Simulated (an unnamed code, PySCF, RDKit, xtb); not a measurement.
# CH9AlGaNO: a search for the lowest isomer

Only the formula CH9AlGaNO is given. Aim: find the structure of lowest free energy at 298.15 K, then its properties.

The funnel: GFN2-xTB relaxations, single points with a density functional, relaxations at r2SCAN-D4/def2-SVP, harmonic vibrations, and a last energy at a higher level. All values are calculated.

7 further runs of the same task are left out: 3 for a known fault of the program, 4 set aside as unsound or not needed.

## (1) Possible bonding patterns

All bonding patterns within simple valence rules are listed by program: one Lewis structure each, at most two rings and one unusual centre or charged pair. O–O, O–halogen and N–halogen bonds and N–N–N chains are not drawn. That gives 96 candidates.

c017 [CH3][AlH][O][GaH2-][NH3+]; c027 [CH3][Ga@H-]([AlH2])[NH2+]O; c030 O[N@H+]([AlH3-])[CH2][GaH2]; c057 [CH3][AlH2-][NH2+][GaH][OH]; c059 C[O][Ga@H-]([NH3+])[AlH2]; c067 [AlH3-][NH2+]O[CH2][GaH2]; c076 C[N@+](O)([AlH2])[GaH3-]; c077 C[O][AlH][GaH2-][NH3+]; c084 [CH3][Al@-]([NH3+])([OH])[GaH2]; c086 [CH3][AlH][O][NH2+][GaH3-]; c091 [NH3+][Ga@H-]([AlH2])[CH2]O; c104 [NH3+][AlH2-][C@H](O)[GaH2]; c110 C[N@H+]([GaH2])[AlH2-][OH]; c141 C[NH2+][Ga@H-]([OH])[AlH2]; c148 C[NH2+][AlH2-][O][GaH2]; c157 [CH3][AlH2-][NH2+][O][GaH2]; c159 C[NH2+][Al@H-]([OH])[GaH2]; c167 [NH3+][GaH2-][O][CH2][AlH2]; c168 [CH3][AlH][N@H+](O)[GaH3-]; c176 OC[N@H+]([AlH2])[GaH3-]; c177 [CH3][Al@H-]([OH])[NH2+][GaH2]; c188 [NH3+][GaH2-][CH2][AlH][OH]; c207 [CH3][GaH2-][NH2+][AlH][OH]; c219 CO[NH2+][GaH2-][AlH2]; c231 C[N@+](O)([AlH3-])[GaH2]; c232 OC[N@H+]([AlH3-])[GaH2]; c259 C[O][AlH][NH2+][GaH3-]; c262 [CH3][Al@H-]([NH3+])[O][GaH2]; c289 C[O][GaH][AlH2-][NH3+]; c291 [NH3+][GaH2-][AlH][CH2]O; c293 [OH][AlH2-][NH2+][CH2][GaH2]; c313 C[O][GaH2-][NH2+][AlH2]; c326 C[N@H+]([AlH3-])[O][GaH2]; c334 O[CH2][GaH2-][NH2+][AlH2]; c343 [CH3][AlH2-][N@H+](O)[GaH2]; c357 [CH3][GaH][O][AlH2-][NH3+]; c360 [NH3+][AlH2-][CH2][O][GaH2]; c367 CO[N@H+]([AlH3-])[GaH2]; c376 [NH3+][AlH2-][CH2][GaH][OH]; c378 C[O][Al@H-]([NH3+])[GaH2]; and 56 more.

Candidates are built by distance geometry, with a force field where one applies, in up to four conformers (letters a to d).

## (2) Search with GFN2-xTB

All 184 starts are relaxed the same way. One of them, c313a (enumerated, embedded by distance geometry and UFF), in full:

File start.xyz:

```xyz
14
c313a
C     -0.124750     2.430805    -1.342633
Al    -1.816085     0.746863     2.150859
Ga     0.029325     0.015770    -0.214444
N      0.021834     0.474200     1.605487
O     -0.821463     1.225569    -1.291734
H     -0.016437     2.885408    -0.324695
H     -0.628511     3.137626    -1.964674
H      0.926860     2.287166    -1.810394
H     -0.573120    -1.435649    -0.411901
H      1.602625    -0.090949    -0.714448
H      0.421995    -0.218325     2.145799
H      0.557277     1.430245     1.759647
H     -2.693240     1.871838     1.369054
H     -2.406318    -0.092888     3.285774
```

Started as:

```
$ xtb start.xyz --gfn 2 --opt
```

The log of the run, shortened:

```text
* xtb version 6.7.1
[...]
          :  # basis functions                  41          :
[...]
          :  # electrons                        30          :
[...]
          :  Hamiltonian                  GFN2-xTB          :
[...]
          :  net charge                          0          :
          :  unpaired electrons                  0          :
[...]
   *** convergence criteria satisfied after 13 iterations ***
[...]
   *** GEOMETRY OPTIMIZATION CONVERGED AFTER 44 ITERATIONS ***
[...]
   *** convergence criteria satisfied after 3 iterations ***
[...]
         ::                     SUMMARY                     ::
         :::::::::::::::::::::::::::::::::::::::::::::::::::::
         :: total energy             -16.089682999838 Eh    ::
         :: gradient norm              0.000438278156 Eh/a0 ::
         :: HOMO-LUMO gap              6.170714232137 eV    ::
         ::.................................................::
         :: SCC energy               -16.213352619341 Eh    ::
         :: -> isotropic ES            0.073037001442 Eh    ::
         :: -> anisotropic ES          0.009008778653 Eh    ::
         :: -> anisotropic XC          0.001068470071 Eh    ::
         :: -> dispersion             -0.009664789095 Eh    ::
         :: repulsion energy           0.123669619504 Eh    ::
         :: add. restraining           0.000000000000 Eh    ::
         :: total charge               0.000000000000 e     ::
         :::::::::::::::::::::::::::::::::::::::::::::::::::::
[...]
        15        2.0000           -0.3839529             -10.4479 (HOMO)
        16                         -0.1571833              -4.2772 (LUMO)
[...]
          | TOTAL ENERGY              -16.089682999838 Eh   |
          | GRADIENT NORM               0.000438278156 Eh/α |
          | HOMO-LUMO GAP               6.170714232137 eV   |
           -------------------------------------------------
[...]
```

## (3) What the search left

133 of the 184 relaxations converged; 14 ended on a minimum already found. 119 distinct structures remain, the lowest 22 here:

```csv
label,start,SMILES after,spin,energy (kcal/mol),note
c148a,drawn,[CH3][NH2][AlH2][O][Ga].[H][H] ‡,singlet,-9.9,fell apart
c148b,drawn,[CH3][NH2][AlH2][O][Ga].[H][H] ‡,singlet,-9.9,fell apart
c514b,drawn,[CH3][NH]1[AlH2][OH][GaH2]1 ‡,singlet,0.0,bonds changed
c067a,drawn,[CH3][O]1[AlH2][NH2][Ga]1.[H][H] ‡,singlet,0.2,fell apart
c518a,drawn,C[NH2+][GaH2-][O][AlH2],singlet,0.9,
c518b,drawn,C[NH2+][GaH2-][O][AlH2],singlet,0.9,
c770b,drawn,[CH3][GaH]1[NH2][AlH2][OH]1 ‡,singlet,1.0,bonds changed
c501b,drawn,[CH3][NH2][AlH3].[OH][Ga] ‡,singlet,3.3,fell apart
c465b,drawn,[CH3][O]1[AlH2][NH2][GaH2]1 ‡,singlet,3.7,bonds changed
c262b,drawn,[CH3][AlH]([NH3])[O][Ga].[H][H] ‡,singlet,5.6,fell apart
c289b,drawn,[CH3][O]1[Ga][AlH3]1[NH3] ‡,singlet,7.0,bonds changed
c357b,drawn,[CH3][GaH][O][AlH2-][NH3+],singlet,7.2,
c744a,drawn,[CH3][Ga@H-]([NH3+])[O][AlH2],singlet,7.3,
c940a,drawn,[CH3][NH]1[GaH2][H][AlH]1[OH] ‡,singlet,7.5,bonds changed
c876b,drawn,[CH3][O]1[Ga][AlH2]1[NH2].[H][H] ‡,singlet,7.6,fell apart
c262a,drawn,[CH3][AlH]([NH3])[O][Ga].[H][H] ‡,singlet,7.9,fell apart
c744b,drawn,[CH3][Ga@H-]([NH3+])[O][AlH2],singlet,8.3,
c856a,drawn,[CH3][AlH]1[NH2][GaH2][OH]1 ‡,singlet,9.0,bonds changed
c207b,drawn,[CH3][GaH]1[NH2][AlH2]1[OH] ‡,singlet,9.9,bonds changed
c289a,drawn,[CH3][O][Ga].[NH3][AlH3] ‡,singlet,10.8,fell apart
c017b,drawn,[CH3][AlH][O][GaH2-][NH3+],singlet,12.9,
c259a,drawn,[CH3][O][AlH]1[H][GaH2][NH2]1 ‡,singlet,13.4,H-bridged
```

‡ marks the bonded skeleton alone, with all bonds drawn single: no Lewis structure was assigned that passes a check against the bond lengths.

## (4) Screening with a density functional

A choice of the minima (the low ones first, few conformers of a pattern, up to a cap) and the lowest that fell apart get a single point at r2SCAN-D4/def2-SVP on the tight-binding geometry, and one at HF/STO-3G for comparison. The lowest singlets are also tried as triplets at the same geometry (label ending in t). Within 25 kcal/mol but not screened, among others: c380b, c911b, c953b, c997b, c429b, c529a, c514a. The first, c514b:

File input.yaml:

```yaml
basis:
  gaussian:
    orbitals: def2-SVP
crystal:
  periodic: [false, false, false]
  atoms:
    - symbol: C
      position_ang: [-0.590341, -1.915837, -0.157767]
    - symbol: Al
      position_ang: [-0.190207, -2.188404, -3.003879]
    - symbol: Ga
      position_ang: [-0.674692, 0.392908, -1.906006]
    - symbol: "N"
      position_ang: [-1.194150, -1.490128, -1.434275]
    - symbol: O
      position_ang: [0.432183, -0.527938, -3.294302]
    - symbol: H
      position_ang: [-0.760674, -2.980028, 0.027925]
    - symbol: H
      position_ang: [0.489468, -1.749813, -0.221178]
    - symbol: H
      position_ang: [-0.980914, -1.334115, 0.686373]
    - symbol: H
      position_ang: [-2.191229, -1.705030, -1.413082]
    - symbol: H
      position_ang: [-1.212247, -2.526683, -4.114874]
    - symbol: H
      position_ang: [0.980598, -3.061731, -2.501673]
    - symbol: H
      position_ang: [-1.734265, 1.238999, -2.647271]
    - symbol: H
      position_ang: [0.287078, 0.991528, -0.852751]
    - symbol: H
      position_ang: [1.075811, -0.183244, -3.916684]
total_charge: 0
hamiltonian:
  xc: {name: r2SCAN}
  dispersion: d4
scf:
  lower_state_search: "off"
```

Started as:

```
$ dft run input.yaml --threads 2 --pin off --max-ram 4350MiB --events-out events.jsonl --progress --plain --runs-dir runs
```

The log of the run, shortened:

```text
Warning: RAYON_NUM_THREADS=2 ignored (pool sized by the plan → 2); use --threads N
Functional definition: r2SCAN
  name "r2SCAN"
[...]
1543 factors; their error is unknown
[...]
mean field -63682.73576203 eV, -2340.2973735461 hartree, gradient 5.4e-6 eV, S^2 0.000000; 0 other end points of the search recorded, 0 dependent functions left out
reference -63682.73577670 eV, -2340.2973740849 hartree; 37, 37 occupied and 100, 100 virtual orbitals, 1543 factors
Total energy: -63682.82303483 eV, -2340.3005807620 hartree
Checks for a lower state left out: stability, starts, cluster_reference, orbital_swaps, neighbouring_geometries, increment
```

Run time: 5.1 s. Hardware: 2 threads of Intel Xeon at 2.50GHz (Skylake/Cascade Lake), shared host.

Relative energies in kcal/mol, each column from its lowest structure that stays in one piece:

```csv
label,SMILES,spin,GFN2-xTB,HF/STO-3G,r2SCAN-D4/def2-SVP
c856a,[CH3][AlH]1[NH2][GaH2][OH]1 ‡,singlet,9.0,0.0,0.0
c770b,[CH3][GaH]1[NH2][AlH2][OH]1 ‡,singlet,1.0,15.0,2.9
c514b,[CH3][NH]1[AlH2][OH][GaH2]1 ‡,singlet,0.0,21.3,18.3
c465b,[CH3][O]1[AlH2][NH2][GaH2]1 ‡,singlet,3.7,12.9,18.6
c357b,[CH3][GaH][O][AlH2-][NH3+],singlet,7.2,71.9,20.6
c207b,[CH3][GaH]1[NH2][AlH2]1[OH] ‡,singlet,9.9,86.4,20.7
c017b,[CH3][AlH][O][GaH2-][NH3+],singlet,12.9,70.9,22.1
c017a,[CH3][AlH][O][GaH2-][NH3+],singlet,13.7,69.7,22.3
c744a,[CH3][Ga@H-]([NH3+])[O][AlH2],singlet,7.3,84.5,26.2
c744b,[CH3][Ga@H-]([NH3+])[O][AlH2],singlet,8.3,85.4,27.2
c259a,[CH3][O][AlH]1[H][GaH2][NH2]1 ‡,singlet,13.4,77.9,34.8
c940a,[CH3][NH]1[GaH2][H][AlH]1[OH] ‡,singlet,7.5,96.9,35.9
c518a,C[NH2+][GaH2-][O][AlH2],singlet,0.9,86.0,37.9
c518b,C[NH2+][GaH2-][O][AlH2],singlet,0.9,85.3,38.0
c148a,[CH3][NH2][AlH2][O][Ga].[H][H] ‡,singlet,-9.9,125.6,38.9
c911a,[CH3][AlH2]([NH3])[Ga][OH] ‡,singlet,16.7,145.4,58.1
c289b,[CH3][O]1[Ga][AlH3]1[NH3] ‡,singlet,7.0,172.0,68.6
c856at,[CH3][AlH]1[NH2][GaH2][OH]1 ‡,triplet,–,–,136.3
c770bt,[CH3][GaH]1[NH2][AlH2][OH]1 ‡,triplet,–,–,138.9
c514bt,[CH3][NH]1[AlH2][OH][GaH2]1 ‡,triplet,–,–,152.6
```

‡ marks the bonded skeleton alone, with all bonds drawn single: no Lewis structure was assigned that passes a check against the bond lengths.

Measured from c856a, GFN2-xTB misplaces c289b by 71 kcal/mol against r2SCAN-D4/def2-SVP, so minima dropped on its energies alone could hide the lowest isomer.

## (5) Third filter: density-functional geometries

4 candidates are relaxed at r2SCAN-D4/def2-SVP (chosen among the lowest in one piece). The first, c856a:

File input.yaml:

```yaml
basis:
  gaussian: {orbitals: def2-SVP}
crystal:
  periodic: [false, false, false]
  atoms:
    - {symbol: C, position_ang: [0.039643, -1.619299, -2.866706]}
    - {symbol: Al, position_ang: [0.144970, 0.131529, -1.938592]}
    - {symbol: Ga, position_ang: [-1.751358, 0.717851, 0.121076]}
    - {symbol: "N", position_ang: [0.071234, -0.091006, 0.049334]}
    - {symbol: O, position_ang: [-1.481395, 0.932203, -1.816844]}
    - {symbol: H, position_ang: [-0.328557, -2.461551, -2.271298]}
    - {symbol: H, position_ang: [-0.586821, -1.587589, -3.764820]}
    - {symbol: H, position_ang: [1.039221, -1.896072, -3.210699]}
    - {symbol: H, position_ang: [1.136095, 1.303469, -2.107686]}
    - {symbol: H, position_ang: [0.788723, 0.495497, 0.480634]}
    - {symbol: H, position_ang: [0.209559, -1.023366, 0.439250]}
    - {symbol: H, position_ang: [-2.881271, -0.308840, 0.337083]}
    - {symbol: H, position_ang: [-1.789594, 2.115047, 0.773075]}
    - {symbol: H, position_ang: [-2.038760, 1.324723, -2.490324]}
hamiltonian: {xc: r2scan, dispersion: d4}
scf: {lower_state_search: off}
relax: {f_tol: 0.003}
```

Started as:

```
$ dft run input.yaml --threads 2 --pin off --max-ram 4350MiB --events-out events.jsonl --progress --plain --runs-dir runs
```

The log of the run:

```text
Warning: RAYON_NUM_THREADS=2 ignored (pool sized by the plan → 2); use --threads N
The last accepted step is kept in runs//last_step.txt (removed where the run ends without a failure and the disk answers)
[... 2 set-up lines as earlier in the session ...]
  parameter k0 = 0.174
  parameter k1 = 0.065
  parameter a1 = 4.9479
  exchange = r2scan_x(k0 = k0, k1 = k1, a1 = a1)
  correlation = r2scan_c
these checks for a lower state are left out or cut short: stability, starts, cluster_reference, orbital_swaps, neighbouring_geometries, increment
1543 factors; their error is unknown
mean field evaluation 1: about -63668.2069 eV, gradient 8.8e1 eV
mean field evaluation 2: about -63642.1630 eV, gradient 1.4e2 eV
mean field evaluation 4: about -63683.4442 eV, gradient 8.2e0 eV
mean field evaluation 8: about -63683.5989 eV, gradient 1.8e-1 eV
mean field evaluation 16: about -63683.5331 eV, gradient 1.3e-4 eV
mean field -63683.53310282 eV, -2340.3266752795 hartree, gradient 9.9e-7 eV, S^2 0.000000; 0 other end points of the search recorded, 0 dependent functions left out
the calculation of the forces begins
reference -63683.53311764 eV, -2340.3266758240 hartree; 37, 37 occupied and 100, 100 virtual orbitals, 1543 factors
relax step   1: F+E_penalty+E_count = -63683.61541684 eV  Δ(F+E_penalty+E_count) = +0.000e0 eV  max|allowed force component| = 9.185e-1 eV/Å  Δτ_max = 0.0000 Å  (18 SCF iters, accepted)
these checks for a lower state are left out or cut short: stability, starts, cluster_reference, orbital_swaps, neighbouring_geometries, increment
1543 factors; their error is unknown
mean field -63683.69364341 eV, -2340.3325750376 hartree, gradient 1.7e-6 eV, S^2 0.000000; 0 other end points of the search recorded, 0 dependent functions left out
the calculation of the forces begins
reference -63683.69365830 eV, -2340.3325755845 hartree; 37, 37 occupied and 100, 100 virtual orbitals, 1543 factors
relax step   2: F+E_penalty+E_count = -63683.77564126 eV  Δ(F+E_penalty+E_count) = -1.602e-1 eV  max|allowed force component| = 2.789e-1 eV/Å  Δτ_max = 0.1949 Å  (19 SCF iters, accepted)
these checks for a lower state are left out or cut short: stability, starts, cluster_reference, orbital_swaps, neighbouring_geometries, increment
1543 factors; their error is unknown
mean field evaluation 32: about -63683.7064 eV, gradient 1.7e-1 eV
mean field -63683.70648538 eV, -2340.3330469711 hartree, gradient 3.0e-6 eV, S^2 0.000000; 0 other end points of the search recorded, 0 dependent functions left out
the calculation of the forces begins
reference -63683.70650027 eV, -2340.3330475185 hartree; 37, 37 occupied and 100, 100 virtual orbitals, 1543 factors
relax step   3: F+E_penalty+E_count = -63683.78846451 eV  Δ(F+E_penalty+E_count) = -1.282e-2 eV  max|allowed force component| = 1.835e-1 eV/Å  Δτ_max = 0.0535 Å  (18 SCF iters, accepted)
[... from here on, the SCF cycles and remarks between the steps are left out ...]
relax step   4: F+E_penalty+E_count = -63683.79411016 eV  Δ(F+E_penalty+E_count) = -5.646e-3 eV  max|allowed force component| = 8.013e-2 eV/Å  Δτ_max = 0.0618 Å  (19 SCF iters, accepted)
relax step   5: F+E_penalty+E_count = -63683.79796502 eV  Δ(F+E_penalty+E_count) = -3.855e-3 eV  max|allowed force component| = 2.023e-1 eV/Å  Δτ_max = 0.1090 Å  (19 SCF iters, accepted)
relax step   6: F+E_penalty+E_count = -63683.80074231 eV  Δ(F+E_penalty+E_count) = -2.777e-3 eV  max|allowed force component| = 1.193e-1 eV/Å  Δτ_max = 0.0418 Å  (19 SCF iters, accepted)
relax step   7: F+E_penalty+E_count = -63683.80310123 eV  Δ(F+E_penalty+E_count) = -2.359e-3 eV  max|allowed force component| = 4.722e-2 eV/Å  Δτ_max = 0.0679 Å  (19 SCF iters, accepted)
relax step   8: F+E_penalty+E_count = -63683.80062961 eV  Δ(F+E_penalty+E_count) = +2.472e-3 eV  max|allowed force component| = 1.716e-1 eV/Å  Δτ_max = 0.0263 Å  (19 SCF iters, rejected (line search))
relax step   9: F+E_penalty+E_count = -63683.80357462 eV  Δ(F+E_penalty+E_count) = -4.734e-4 eV  max|allowed force component| = 8.861e-3 eV/Å  Δτ_max = 0.0129 Å  (20 SCF iters, accepted)
relax step  10: F+E_penalty+E_count = -63683.80447518 eV  Δ(F+E_penalty+E_count) = -9.006e-4 eV  max|allowed force component| = 8.482e-3 eV/Å  Δτ_max = 0.0457 Å  (19 SCF iters, accepted)
relax step  11: F+E_penalty+E_count = -63683.80393219 eV  Δ(F+E_penalty+E_count) = +5.430e-4 eV  max|allowed force component| = 1.511e-1 eV/Å  Δτ_max = 0.0929 Å  (19 SCF iters, rejected (line search))
relax step  12: F+E_penalty+E_count = -63683.80312494 eV  Δ(F+E_penalty+E_count) = +1.350e-3 eV  max|allowed force component| = 7.049e-2 eV/Å  Δτ_max = 0.0464 Å  (19 SCF iters, rejected (line search))
relax step  13: F+E_penalty+E_count = -63683.80486829 eV  Δ(F+E_penalty+E_count) = -3.931e-4 eV  max|allowed force component| = 1.210e-2 eV/Å  Δτ_max = 0.0226 Å  (20 SCF iters, accepted)
relax step  14: F+E_penalty+E_count = -63683.80507694 eV  Δ(F+E_penalty+E_count) = -2.086e-4 eV  max|allowed force component| = 7.855e-2 eV/Å  Δτ_max = 0.0744 Å  (19 SCF iters, accepted)
relax step  15: F+E_penalty+E_count = -63683.80532920 eV  Δ(F+E_penalty+E_count) = -2.523e-4 eV  max|allowed force component| = 2.910e-2 eV/Å  Δτ_max = 0.0086 Å  (20 SCF iters, accepted)
relax step  16: F+E_penalty+E_count = -63683.80546349 eV  Δ(F+E_penalty+E_count) = -1.343e-4 eV  max|allowed force component| = 9.301e-3 eV/Å  Δτ_max = 0.0092 Å  (21 SCF iters, accepted)
relax step  17: F+E_penalty+E_count = -63683.80548515 eV  Δ(F+E_penalty+E_count) = -2.166e-5 eV  max|allowed force component| = 1.016e-2 eV/Å  Δτ_max = 0.0063 Å  (21 SCF iters, accepted)
relax step  18: F+E_penalty+E_count = -63683.80550150 eV  Δ(F+E_penalty+E_count) = -1.635e-5 eV  max|allowed force component| = 5.267e-3 eV/Å  Δτ_max = 0.0071 Å  (21 SCF iters, accepted)
these checks for a lower state are left out or cut short: stability, starts, cluster_reference, orbital_swaps, neighbouring_geometries, increment
1543 factors; their error is unknown
mean field -63683.72352625 eV, -2340.3336732116 hartree, gradient 1.7e-6 eV, S^2 0.000000; 0 other end points of the search recorded, 0 dependent functions left out
the calculation of the forces begins
reference -63683.72354116 eV, -2340.3336737596 hartree; 37, 37 occupied and 100, 100 virtual orbitals, 1543 factors
relax step  19: F+E_penalty+E_count = -63683.80550639 eV  Δ(F+E_penalty+E_count) = -4.888e-6 eV  max|allowed force component| = 1.746e-3 eV/Å  Δτ_max = 0.0050 Å  (13 SCF iters, accepted)
Total energy: -63683.80552130 eV, -2340.3366864740 hartree
Atom 0 at     0.105605    -1.599486    -2.873836 Å, force    -0.000404     0.001625     0.001359 eV/Å
Atom 1 at     0.103099     0.144700    -1.979910 Å, force    -0.001746    -0.001373    -0.000523 eV/Å
Atom 2 at    -1.782393     0.719568     0.195732 Å, force    -0.000253     0.000130    -0.000901 eV/Å
Atom 3 at     0.055084    -0.065514    -0.019787 Å, force     0.000856     0.000299     0.000893 eV/Å
Atom 4 at    -1.607865     0.837173    -1.769797 Å, force     0.000997     0.000666    -0.001251 eV/Å
Atom 5 at    -0.646531    -2.288931    -2.450200 Å, force    -0.000052    -0.000072     0.000301 eV/Å
Atom 6 at    -0.114583    -1.518095    -3.953113 Å, force    -0.000129     0.000047    -0.001172 eV/Å
Atom 7 at     1.085876    -2.103761    -2.800114 Å, force     0.001348    -0.000849    -0.000297 eV/Å
Atom 8 at     1.133242     1.300518    -2.380154 Å, force    -0.000034    -0.000126     0.000607 eV/Å
Atom 9 at     0.771677     0.466309     0.479163 Å, force    -0.000163    -0.000196     0.000267 eV/Å
Atom 10 at     0.128558    -1.029288     0.313319 Å, force     0.000238    -0.000308    -0.000161 eV/Å
Atom 11 at    -2.823395    -0.390721     0.539913 Å, force     0.000209     0.000326     0.000657 eV/Å
Atom 12 at    -1.709906     2.162651     0.787917 Å, force     0.000049    -0.000284     0.000267 eV/Å
Atom 13 at    -2.126780     1.397472    -2.355652 Å, force    -0.000916     0.000116    -0.000047 eV/Å
Dipole moment:    -0.033735    -0.035186     0.186974 e Å
Checks for a lower state left out: stability, starts, cluster_reference, orbital_swaps, neighbouring_geometries, increment
```

Run time: 2.6 min. Hardware: 2 threads of Intel Xeon at 2.50GHz (Skylake/Cascade Lake), shared host.

Energy change by step (eV): 0.0000, -0.1602, -0.1730, -0.1787, -0.1825, -0.1853, -0.1877, -0.1852, -0.1882, -0.1891, -0.1885, -0.1877, -0.1895, -0.1897, -0.1899, -0.1900, -0.1901, -0.1901, -0.1901.

After the run. Bond lengths: C1–Al2 1.960 Å, Al2–N4 1.972 Å, Ga3–N4 2.010 Å, Al2–O5 1.858 Å, Ga3–O5 1.977 Å, C1–H6 1.105 Å, C1–H7 1.105 Å, C1–H8 1.105 Å, Al2–H9 1.599 Å, N4–H10 1.022 Å, N4–H11 1.022 Å, Ga3–H12 1.560 Å, Ga3–H13 1.562 Å, O5–H14 0.963 Å. Some angles: C1–Al2–N4 111.0°, C1–Al2–O5 112.6°, N4–Al2–O5 84.5°, Al2–N4–Ga3 95.0°, N4–Ga3–O5 80.6°, Al2–O5–Ga3 99.9°, C1–Al2–H9 121.9°, N4–Al2–H9 110.0°, O5–Al2–H9 110.6°, Al2–C1–H6 112.3°.

(Part 1 of 3 ends here.)
